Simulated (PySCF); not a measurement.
**C3H6BBr: runs on many settings**

Which settings matter for C3H6BBr (`C=CCBBr`)?

Computed with PySCF 2.14.0, with density-fitted response routines of our own, on a single molecule, in the gas phase or a continuum. Atoms are numbered from 0 throughout.

### Step 1. The starting structure

11 atoms, charge 0, multiplicity 1; geometry from: GFN2-xTB.

Bonds of the start (Å): C0–C1 1.32, C1–C2 1.50, C2–B3 1.58, B3–Br4 1.86, C0–H5 1.08, C0–H6 1.08, C1–H7 1.08, C2–H8 1.09, C2–H9 1.10, B3–H10 1.17.

### Step 2. NMR shieldings: B3LYP/6-311G**

The job: settings as JSON, then the geometry in Å.

```
{"job": {"kind": "nmr", "xc": "B3LYP", "basis": "6-311G**", "pop": true, "scf": {"guess": "1e", "aux": "cc-pvdz-ri", "max_cycle": 60}}, "charge": 0, "multiplicity": 1}
C      1.823710     0.438053     0.107841
C      0.746154    -0.276616     0.369545
C     -0.428883    -0.399017    -0.554178
B     -1.805642     0.147811    -0.010108
Br    -2.088279     0.478206     1.798886
H      1.937868     0.976929    -0.819417
H      2.638450     0.515739     0.806656
H      0.657916    -0.803739     1.311075
H     -0.188371     0.061409    -1.517465
H     -0.583597    -1.465296    -0.775658
H     -2.703902     0.329192    -0.743143
```

Level: GIAO B3LYP/6-311G** NMR shielding, non-relativistic, gas phase.

Run with:

```sh
OMP_NUM_THREADS=1 python probes_run.py task.json out
```

The driver reads the jobs from task.json and runs them one after another.

Standard output:

```text
final grid: 90144 points
cycle   1  E = -2181.6806900935  dE =  1.683e+02  |g| = 2.912e+01  |ddm| = 1.209e+02
cycle   2  E = -2248.1838389490  dE = -6.650e+01  |g| = 3.374e+01  |ddm| = 1.042e+02
cycle   3  E = -2608.5484589117  dE = -3.604e+02  |g| = 2.426e+01  |ddm| = 9.872e+01
cycle   4  E = -2705.5690524361  dE = -9.702e+01  |g| = 6.233e+00  |ddm| = 2.325e+01
cycle   5  E = -2650.0554153550  dE =  5.551e+01  |g| = 9.648e+00  |ddm| = 2.682e+01
cycle   6  E = -2710.1199464961  dE = -6.006e+01  |g| = 5.279e+00  |ddm| = 1.924e+01
cycle   7  E = -2708.7001990315  dE =  1.420e+00  |g| = 4.319e+00  |ddm| = 1.588e+01
cycle   8  E = -2718.4849387085  dE = -9.785e+00  |g| = 1.761e+00  |ddm| = 1.468e+01
cycle   9  E = -2719.1459688380  dE = -6.610e-01  |g| = 1.130e+00  |ddm| = 2.447e+00
cycle  10  E = -2719.4314976340  dE = -2.855e-01  |g| = 3.768e-01  |ddm| = 1.333e+00
cycle  11  E = -2719.4639753190  dE = -3.248e-02  |g| = 1.569e-01  |ddm| = 4.418e-01
cycle  12  E = -2719.4697962482  dE = -5.821e-03  |g| = 6.726e-02  |ddm| = 1.588e-01
cycle  13  E = -2719.4707572687  dE = -9.610e-04  |g| = 1.991e-02  |ddm| = 5.608e-02
cycle  14  E = -2719.4708589869  dE = -1.017e-04  |g| = 5.200e-03  |ddm| = 1.979e-02
cycle  15  E = -2719.4708652554  dE = -6.268e-06  |g| = 1.435e-03  |ddm| = 4.441e-03
cycle  16  E = -2719.4708656561  dE = -4.007e-07  |g| = 2.562e-04  |ddm| = 1.281e-03
cycle  17  E = -2719.4708656722  dE = -1.607e-08  |g| = 5.656e-05  |ddm| = 3.168e-04
cycle  18  E = -2719.4708656728  dE = -6.603e-10  |g| = 1.839e-05  |ddm| = 6.453e-05
converged SCF energy = -2719.4708656728

GIAO shielding tensors (ppm)
atom      isotropic    diamagn.    paramagn.     s11        s22        s33       span
  0 C       68.804     252.547    -183.743    -39.590     91.447    154.555    194.145
  1 C       42.344     254.113    -211.769    -79.632     47.111    159.554    239.186
  2 C      141.154     245.242    -104.088    118.699    142.717    162.047     43.349
  3 B       19.440     192.793    -173.353    -41.495     -5.896    105.710    147.205
  4 Br    2032.749    3127.596   -1094.847   1283.826   1944.304   2870.118   1586.292
  5 H       27.100      31.970      -4.870     23.969     26.496     30.835      6.866
  6 H       27.123      30.479      -3.357     24.098     26.241     31.029      6.931
  7 H       25.486      31.975      -6.489     22.223     24.427     29.809      7.587
  8 H       29.286      31.133      -1.847     26.038     29.748     32.072      6.034
  9 H       29.795      29.343       0.451     26.742     28.253     34.388      7.646
 10 H       24.255      28.876      -4.620     21.124     24.042     27.601      6.477
```

Wall time 13 s (1 thread of Arm Neoverse V2, shared host); peak memory 0.56 GiB.

A normal end doesn't make this result sound: the fitting basis cc-pvdz-ri is not made for Coulomb and exchange fitting here.

### Step 3. NMR shieldings: HSE06/def2-SVPD in acetone

The job, as its differences from that of step 2:

```diff
@@ -1,2 +1,2 @@
-{"job": {"kind": "nmr", "xc": "B3LYP", "basis": "6-311G**", "pop": true, "scf": {"guess": "1e", "aux": "cc-pvdz-ri", "max_cycle": 60}}, "charge": 0, "multiplicity": 1}
+{"job": {"kind": "nmr", "xc": "HSE06", "basis": "def2-SVPD", "solvent": "acetone", "pop": true, "scf": {"aux": "def2-universal-jkfit"}}, "charge": 0, "multiplicity": 1}
 C      1.823710     0.438053     0.107841
```

Method: GIAO HSE06/def2-SVPD NMR shielding, non-relativistic, IEF-PCM acetone.

Standard output:

```text
final grid: 90144 points
cycle   1  E = -2716.0149285170  dE = -6.682e-01  |g| = 3.531e-01  |ddm| = 4.873e+00
cycle   2  E = -2716.0116473524  dE =  3.281e-03  |g| = 3.635e-01  |ddm| = 1.226e+00
cycle   3  E = -2716.0476243592  dE = -3.598e-02  |g| = 2.842e-02  |ddm| = 5.702e-01
cycle   4  E = -2716.0478392406  dE = -2.149e-04  |g| = 7.801e-03  |ddm| = 6.697e-02
cycle   5  E = -2716.0478492482  dE = -1.001e-05  |g| = 5.931e-03  |ddm| = 2.147e-02
cycle   6  E = -2716.0478575153  dE = -8.267e-06  |g| = 9.699e-04  |ddm| = 8.478e-03
cycle   7  E = -2716.0478577360  dE = -2.206e-07  |g| = 2.221e-04  |ddm| = 1.568e-03
cycle   8  E = -2716.0478577464  dE = -1.039e-08  |g| = 5.568e-05  |ddm| = 3.784e-04
cycle   9  E = -2716.0478577473  dE = -9.263e-10  |g| = 1.373e-05  |ddm| = 1.302e-04
converged SCF energy = -2716.0478577473

GIAO shielding tensors (ppm)
atom      isotropic    diamagn.    paramagn.     s11        s22        s33       span
  0 C       84.213     277.871    -193.657    -16.481     98.812    170.308    186.789
  1 C       55.215     248.362    -193.146    -60.418     54.002    172.062    232.480
  2 C      154.496     265.979    -111.483    134.257    157.265    171.965     37.707
  3 B       30.982     198.109    -167.126    -30.613      7.424    116.136    146.749
  4 Br    2199.455    3130.552    -931.097   1552.175   2094.067   2952.123   1399.948
  5 H       26.527      37.479     -10.952     23.604     25.828     30.150      6.546
  6 H       26.541      29.602      -3.061     23.689     25.580     30.355      6.666
  7 H       24.904      37.438     -12.534     21.501     23.923     29.287      7.786
  8 H       28.569      29.982      -1.413     25.092     28.904     31.711      6.620
  9 H       29.223      28.464       0.758     25.978     27.407     34.283      8.305
 10 H       23.873      24.435      -0.562     20.936     23.550     27.132      6.196
```

It took 18 s on 1 thread of Arm Neoverse V2, shared host; peak memory 0.97 GiB.

No reference compound was run at this level, so shieldings alone are listed. Atoms listed in one row are averaged.

| atoms | environment | σ (ppm) |
| --- | --- | --- |
| C1 | alkene CH | 55.2 |
| C0 | terminal =CH2 carbon | 84.2 |
| C2 | allylic sp3 CH2 bonded to B | 154.5 |
| H10 | hydrogen on a boron bonded to C, Br | 23.87 |
| H7 | hydrogen on an alkene CH | 24.90 |
| H5 | hydrogen on a terminal =CH2 carbon | 26.53 |
| H6 | hydrogen on a terminal =CH2 carbon | 26.54 |
| H8, H9 | hydrogen on an allylic sp3 CH2 bonded to B | 28.90 |
| B3 | boron bonded to C, Br, H | 31.0 |
| Br4 | bromine bonded to B | 2199 |

Charges from the same density, by scheme (e):

| atoms | IAO | Hirshfeld | ESP fit |
| --- | --- | --- | --- |
| C0 | -0.35 | -0.12 | -0.61 |
| C1 | -0.12 | -0.04 | -0.07 |
| C2 | -0.42 | -0.14 | 0.03 |
| B3 | 0.06 | 0.15 | 0.19 |
| Br4 | 0.00 | -0.05 | -0.13 |

Mulliken charges and Mayer bond orders break down with diffuse functions, so they are left out here.

With diffuse functions Mulliken charges and Mayer bond orders lose their meaning; the other schemes are steadier.

### Step 4. NMR shieldings: HF/6-31G* in benzene

The job, as its differences from that of step 3:

```diff
@@ -1,2 +1,2 @@
-{"job": {"kind": "nmr", "xc": "HSE06", "basis": "def2-SVPD", "solvent": "acetone", "pop": true, "scf": {"aux": "def2-universal-jkfit"}}, "charge": 0, "multiplicity": 1}
+{"job": {"kind": "nmr", "xc": "HF", "basis": "6-31G*", "solvent": "benzene", "pop": true, "grid": 4, "scf": {"conv": 1e-08}}, "charge": 0, "multiplicity": 1}
 C      1.823710     0.438053     0.107841
```

Method: GIAO HF/6-31G* NMR shielding, non-relativistic, IEF-PCM benzene.

Standard output:

```text
final grid: 238368 points
cycle   1  E = -2713.8284187946  dE = -1.499e-01  |g| = 3.832e-01  |ddm| = 2.809e+00
cycle   2  E = -2713.8835752358  dE = -5.516e-02  |g| = 1.354e-01  |ddm| = 5.946e-01
cycle   3  E = -2713.8894604556  dE = -5.885e-03  |g| = 5.270e-02  |ddm| = 2.045e-01
cycle   4  E = -2713.8904089657  dE = -9.485e-04  |g| = 9.544e-03  |ddm| = 7.914e-02
cycle   5  E = -2713.8904426905  dE = -3.372e-05  |g| = 2.723e-03  |ddm| = 1.622e-02
cycle   6  E = -2713.8904479060  dE = -5.215e-06  |g| = 1.000e-03  |ddm| = 8.207e-03
cycle   7  E = -2713.8904485254  dE = -6.195e-07  |g| = 2.939e-04  |ddm| = 2.737e-03
cycle   8  E = -2713.8904486050  dE = -7.951e-08  |g| = 9.460e-05  |ddm| = 1.017e-03
cycle   9  E = -2713.8904486115  dE = -6.563e-09  |g| = 2.474e-05  |ddm| = 2.642e-04
converged SCF energy = -2713.8904486115

GIAO shielding tensors (ppm)
atom      isotropic    diamagn.    paramagn.     s11        s22        s33       span
  0 C       90.483     256.621    -166.138    -21.343    117.098    175.693    197.036
  1 C       69.836     253.570    -183.733    -56.591     83.184    182.915    239.506
  2 C      170.589     247.529     -76.941    153.804    171.682    186.279     32.475
  3 B       48.934     192.027    -143.093     -5.009     28.744    123.067    128.076
  4 Br    2461.394    3121.532    -660.139   1874.794   2492.036   3017.352   1142.558
  5 H       27.829      31.927      -4.097     24.656     26.497     32.335      7.679
  6 H       27.816      30.288      -2.471     24.449     26.537     32.463      8.014
  7 H       26.260      30.852      -4.592     23.741     24.696     30.344      6.603
  8 H       30.317      31.266      -0.949     26.124     30.570     34.259      8.135
  9 H       31.112      29.840       1.272     27.603     29.220     36.514      8.911
 10 H       25.459      28.816      -3.357     23.715     24.596     28.065      4.349
```

Run time: 3.8 s. Hardware: 1 thread of Arm Neoverse V2, shared host.

In short: σ C1 69.8, C0 90.5, C2 170.6, B3 48.9, H10 25.46, H7 26.26 ppm.

(Part 1 of 2 ends here.)
